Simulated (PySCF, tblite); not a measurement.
# C4H7BrF2Si: geometry, infrared bands and NMR shifts

What infrared bands and NMR shifts should C4H7BrF2Si (`FC[SiH2]/C(=C\Br)CF`) show?

Computed with tblite 0.8.0 and PySCF 2.14.0, with density-fitted response routines of our own, on a single molecule in the gas phase. Atoms count from 0, in the outputs and in this text.

## (1) Starting geometry

15 atoms, charge 0, multiplicity 1; geometry from: force field or distance geometry start.

Bonds of the start (Å): F0–C1 1.36, C1–Si2 1.83, Si2–C3 1.87, C3–C4 1.35, C4–Br5 1.86, C3–C6 1.50, C6–F7 1.36, C1–H8 1.11, C1–H9 1.09, Si2–H10 1.48, Si2–H11 1.49, C4–H12 1.09, C6–H13 1.10, C6–H14 1.09.

## (2) Optimising the geometry with GFN2-xTB

The job: settings as JSON, then the geometry in Å.

```
{"job": {"kind": "relax", "xc": "GFN2-xTB", "basis": "xTB"}, "charge": 0, "multiplicity": 1}
F      1.681000     0.997800     1.660000
C      2.068700     0.030200     0.785400
Si     1.004300     0.062600    -0.699800
C     -0.799800    -0.195000    -0.280200
C     -1.412000    -1.393500    -0.131300
Br    -0.694100    -3.092200    -0.335600
C     -1.543700     1.091200    -0.051900
F     -2.844700     0.859300     0.271500
H      2.016600    -0.933600     1.323400
H      3.117500     0.214300     0.552700
H      1.433100    -0.946900    -1.700400
H      1.095800     1.381600    -1.380800
H     -2.469800    -1.446200     0.133100
H     -1.110500     1.658700     0.778800
H     -1.546700     1.719500    -0.946800
```

The run is started by

```console
$ OMP_NUM_THREADS=1 python probes_run.py task.json out
```

One launch serves the whole session: the jobs run in the order shown.

Log:

```text
step      E/eV     max force
  0    -744.61437    2.728
  1    -744.74936    0.903
  2    -744.77515    0.426
  3    -744.78859    0.381
  4    -744.80397    0.270
  5    -744.81145    0.222
  6    -744.81610    0.145
  7    -744.81786    0.120
  8    -744.81945    0.127
  9    -744.82158    0.153
 10    -744.82355    0.131
 11    -744.82483    0.084
 12    -744.82577    0.081
 13    -744.82680    0.092
 14    -744.82793    0.098
 15    -744.82892    0.073
 16    -744.82965    0.055
 17    -744.83022    0.063
 18    -744.83070    0.051
 19    -744.83107    0.044
 20    -744.83135    0.045
 21    -744.83162    0.050
 22    -744.83195    0.059
 23    -744.83232    0.055
 24    -744.83271    0.046
 25    -744.83310    0.048
 26    -744.83350    0.054
 27    -744.83385    0.042
 28    -744.83408    0.035
 29    -744.83422    0.027
 30    -744.83435    0.030
 31    -744.83451    0.036
 32    -744.83469    0.036
 33    -744.83485    0.031
 34    -744.83500    0.033
 35    -744.83516    0.042
 36    -744.83535    0.037
 37    -744.83551    0.031
 38    -744.83562    0.024
 39    -744.83570    0.024
 40    -744.83579    0.027
 41    -744.83589    0.023
 42    -744.83597    0.020
 43    -744.83603    0.021
 44    -744.83607    0.018
 45    -744.83612    0.019
 46    -744.83617    0.026
 47    -744.83622    0.020
 48    -744.83625    0.015
 49    -744.83628    0.012
 50    -744.83631    0.013
 51    -744.83634    0.014
 52    -744.83636    0.015
 53    -744.83638    0.013
 54    -744.83639    0.010
```

The steps of the relaxation: (not every step is listed)

```tsv
step	energy from step 0 (eV)	largest force (eV/Å)
0	0.0000	2.7285
1	-0.1350	0.9025
2	-0.1608	0.4262
3	-0.1742	0.3815
4	-0.1896	0.2700
5	-0.1971	0.2222
6	-0.2017	0.1451
7	-0.2035	0.1204
8	-0.2051	0.1270
12	-0.2114	0.0812
16	-0.2153	0.0549
20	-0.2170	0.0452
24	-0.2183	0.0461
28	-0.2197	0.0346
32	-0.2203	0.0357
36	-0.2210	0.0370
40	-0.2214	0.0275
44	-0.2217	0.0185
48	-0.2219	0.0150
49	-0.2219	0.0121
50	-0.2219	0.0132
51	-0.2220	0.0145
52	-0.2220	0.0150
53	-0.2220	0.0128
54	-0.2220	0.0096
```

Distances of close pairs at the start and the end, largest changes first:

```tsv
bond	before (Å)	after (Å)	change (Å)
C1–Si2	1.828	1.920	+0.092
C4–Br5	1.855	1.887	+0.032
C3–C4	1.354	1.325	-0.029
Si2–H10	1.485	1.459	-0.026
Si2–C3	1.870	1.896	+0.026
Si2–H11	1.487	1.464	-0.023
F0–C1	1.361	1.383	+0.023
C1–H8	1.105	1.093	-0.012
```

The final coordinates are the input of the step that follows.

## (3) Infrared spectrum with GFN2-xTB

The job: settings as JSON, then the geometry in Å.

```
{"job": {"kind": "ir", "xc": "GFN2-xTB", "basis": "xTB"}, "charge": 0, "multiplicity": 1}
F      1.576530     0.972788     1.629263
C      2.026501    -0.024422     0.782567
Si     1.003408     0.045379    -0.840247
C     -0.801462    -0.163543    -0.298727
C     -1.389311    -1.333217    -0.093011
Br    -0.502024    -2.981112    -0.335003
C     -1.559280     1.102565    -0.039263
F     -2.872212     0.878496     0.289310
H      1.917165    -0.964791     1.328001
H      3.089273     0.163564     0.620744
H      1.451777    -1.005026    -1.747767
H      1.133324     1.382843    -1.422034
H     -2.411581    -1.454415     0.232905
H     -1.107018     1.645501     0.799623
H     -1.559507     1.743378    -0.928273
```

Log:

```text
mode    cm-1     km/mol
  1       7.8      1.60
  2      50.2      4.72
  3      75.6      6.24
  4     105.7      8.77
  5     152.4      2.10
  6     168.4      1.24
  7     192.3      0.38
  8     253.3      4.52
  9     310.8      5.43
 10     378.4     14.46
 11     431.0     15.72
 12     500.6     94.88
 13     565.2      5.66
 14     601.1     25.34
 15     659.5     74.95
 16     716.2     63.72
 17     752.9    101.05
 18     779.6    199.79
 19     796.9     49.94
 20     829.3     35.47
 21     950.3      1.11
 22    1013.5     31.69
 23    1019.1     37.89
 24    1109.5     87.85
 25    1192.7     25.77
 26    1206.8      2.26
 27    1240.8     28.63
 28    1266.9      1.58
 29    1314.2     25.52
 30    1423.0      1.64
 31    1438.1      4.89
 32    1648.4     65.05
 33    2273.2    332.05
 34    2318.3    203.39
 35    2918.5     10.97
 36    2933.9     18.77
 37    2959.8     32.86
 38    2973.0     19.34
 39    3070.5      5.22
```

Which atoms move in the most intense modes:

```tsv
cm⁻¹	km/mol	atoms
501	94.9	H10 33 %, H11 28 %, Si2 22 %
660	75.0	H11 44 %, H10 19 %, C1 17 %, H9 13 %
753	101.0	H11 32 %, H10 28 %, H9 14 %
780	199.8	H10 28 %, H11 23 %, H8 12 %, H9 11 %
1110	87.8	C3 41 %, C6 27 %
1648	65.0	C3 56 %, C4 41 %
2273	332.1	H11 97 %
2318	203.4	H10 97 %
```

## (4) Shielding tensors: PBE0/pcSseg-1

Same as in step 3 but for these lines:

```diff
@@ -1,2 +1,2 @@
-{"job": {"kind": "ir", "xc": "GFN2-xTB", "basis": "xTB"}, "charge": 0, "multiplicity": 1}
+{"job": {"kind": "nmr", "xc": "PBE0", "basis": "pcSseg-1"}, "charge": 0, "multiplicity": 1}
 F      1.576530     0.972788     1.629263
```

Level: GIAO PBE0/pcSseg-1 NMR shielding, non-relativistic, gas phase.

Log:

```text
coarse grid: 62368 points
cycle   1  E = -3218.7405574123  dE = -4.043e-01  |g| = 9.154e-01  |ddm| = 3.600e+00
cycle   2  E = -3218.6973119609  dE =  4.325e-02  |g| = 9.199e-01  |ddm| = 1.105e+00
cycle   3  E = -3218.8065092510  dE = -1.092e-01  |g| = 2.073e-01  |ddm| = 7.779e-01
cycle   4  E = -3218.8126456282  dE = -6.136e-03  |g| = 3.806e-02  |ddm| = 1.418e-01
cycle   5  E = -3218.8127944707  dE = -1.488e-04  |g| = 1.343e-02  |ddm| = 3.229e-02
cycle   6  E = -3218.8128314725  dE = -3.700e-05  |g| = 3.997e-03  |ddm| = 1.300e-02
cycle   7  E = -3218.8128346160  dE = -3.143e-06  |g| = 1.234e-03  |ddm| = 3.909e-03
final grid: 130648 points
cycle   8  E = -3218.8128276435  dE =  5.591e-07  |g| = 2.024e-03  |ddm| = 3.471e-03
cycle   9  E = -3218.8128255616  dE =  2.082e-06  |g| = 3.540e-03  |ddm| = 4.710e-03
cycle  10  E = -3218.8128286302  dE = -3.069e-06  |g| = 2.984e-04  |ddm| = 3.001e-03
cycle  11  E = -3218.8128286499  dE = -1.967e-08  |g| = 2.651e-05  |ddm| = 2.382e-04
cycle  12  E = -3218.8128286500  dE = -1.246e-10  |g| = 7.814e-06  |ddm| = 2.915e-05
converged SCF energy = -3218.8128286500

GIAO shielding tensors (ppm)
atom      isotropic    diamagn.    paramagn.     s11        s22        s33       span
  0 F      474.729     474.460       0.269    420.884    488.261    515.043     94.159
  1 C      108.483     246.298    -137.815     61.983     83.227    180.240    118.258
  2 Si     405.649     880.395    -474.746    377.418    407.137    432.391     54.973
  3 C       39.018     264.080    -225.062    -66.911     40.818    143.147    210.058
  4 C       49.162     247.302    -198.140    -55.544     74.460    128.568    184.112
  5 Br    2081.462    3123.983   -1042.522   1508.394   1980.512   2755.479   1247.084
  6 C       98.021     240.725    -142.704     69.657     79.323    145.082     75.425
  7 F      419.871     470.021     -50.150    386.617    422.835    450.161     63.545
  8 H       26.415      29.183      -2.768     21.949     27.106     30.191      8.242
  9 H       26.754      27.587      -0.834     22.524     26.743     30.995      8.471
 10 H       26.829      28.723      -1.894     22.235     27.672     30.579      8.344
 11 H       27.585      29.205      -1.620     24.312     25.714     32.728      8.415
 12 H       24.546      29.994      -5.447     18.866     24.717     30.055     11.189
 13 H       26.200      28.485      -2.285     21.094     27.604     29.903      8.809
 14 H       26.358      27.932      -1.573     21.421     27.813     29.841      8.420
```

It took 70 s on 1 thread of Arm Neoverse N1, shared host; peak memory 1 GiB.

Shifts follow as δ = σ(reference) − σ, with reference shieldings (ppm) from runs at the same level and on the same kind of geometry: ¹H TMS 31.72, ¹³C TMS 186.9, ²⁹Si TMS 349.2, ¹⁹F CFCl3 170.9, ⁷⁹Br HBr 2622. The references are single molecules in the gas phase, so shifts against H2O, NH3, PH3, H3PO4 or CFCl3 are not on the usual liquid scales and can be off by tens of ppm. Atoms listed in one row are averaged.

```tsv
atoms	environment	σ (ppm)	δ (ppm)	δ scaled to CDCl3
C3	fully substituted alkene carbon	39.0	147.9	142.4
C4	alkene CH	49.2	137.8	117.7
C6	allylic sp3 CH2 bonded to F	98.0	88.9	84.9
C1	sp3 CH2 bonded to F and Si	108.5	78.4	74.6
H12	hydrogen on an alkene CH	24.55	7.17	6.87
H13, H14	hydrogen on an allylic sp3 CH2 bonded to F	26.28	5.44	5.23
H8, H9	hydrogen on an sp3 CH2 bonded to F and Si	26.58	5.13	4.94
H10, H11	hydrogen on a silicon bonded to 2 C	27.21	4.51	–
F7	fluorine on an sp3 carbon	419.9	-248.9	–
F0	fluorine on an sp3 carbon	474.7	-303.8	–
Si2	silicon bonded to 2 C, 2 H	405.6	-56.5	–
Br5	bromine bonded to C	2081	541	–
```

The scaled column applies a straight-line fit of computed shieldings to shifts measured in CDCl3, with any fitted terms for Cl, Br or S neighbours, and one for carbons that bear F (root-mean-square error 0.16 ppm for H, 1.9 ppm for C).

The run also stored atomic charges by several schemes (e):

```tsv
atoms	Mulliken	IAO	Hirshfeld	ESP fit
F0	-0.35	-0.33	-0.12	-0.24
C1	-0.13	-0.23	-0.07	-0.01
Si2	0.69	0.74	0.33	0.27
C3	-0.57	-0.29	-0.11	0.12
C4	-0.02	-0.21	-0.05	-0.43
Br5	-0.12	0.01	0.00	-0.02
C6	0.28	0.05	0.03	0.14
F7	-0.33	-0.32	-0.11	-0.25
```

Mayer bond orders: F0–C1 0.83, C1–Si2 0.90, Si2–C3 0.82, C3–C4 1.83, C4–Br5 1.05, C3–C6 1.02, C6–F7 0.91.

## (5) Outcome

| quantity | value |
| --- | --- |
| strongest single infrared mode (GFN2-xTB) | 2273 cm⁻¹, 332 km/mol |
| zero-point energy (GFN2-xTB) | 60.9 kcal/mol |
| ¹³C shifts against TMS (PBE0/pcSseg-1) | 147.9, 137.8, 88.9, 78.4 ppm |
| ¹H shifts against TMS (PBE0/pcSseg-1, means over atoms taken as alike) | 7.17, 5.44, 5.13, 4.51 ppm |
| ¹⁹F shifts against CFCl3 (PBE0/pcSseg-1) | -248.9, -303.8 ppm |
| ²⁹Si shifts against TMS (PBE0/pcSseg-1) | -56.5 ppm |
| ⁷⁹Br shifts against HBr (PBE0/pcSseg-1) | 541 ppm |

Over 54 steps the energy fell by 0.222 eV; of the close pairs, C1–Si2 changed most, 1.828 to 1.920 Å. All 39 modes are real, so the xTB geometry is a minimum. The strongest single mode, at 2273 cm⁻¹, moves mainly H11. Unscaled tight-binding wavenumbers are off by several per cent, some by more. Its intensities can rank the bands wrongly. C4 stands next to heavy halogen, whose spin-orbit shielding this run leaves out, so the computed shift lies too far downfield, most of all for carbon beside Br or I. The most deshielded hydrogen is H12 (hydrogen on an alkene CH), at 7.17 ppm: olefinic region. At PBE0/pcSseg-1: Shielding is most anisotropic at Br5 (span 1247 ppm, paramagnetic term -1043 ppm). Spin-orbit coupling is left out, which matters for shieldings and couplings at and beside the heavy atoms.
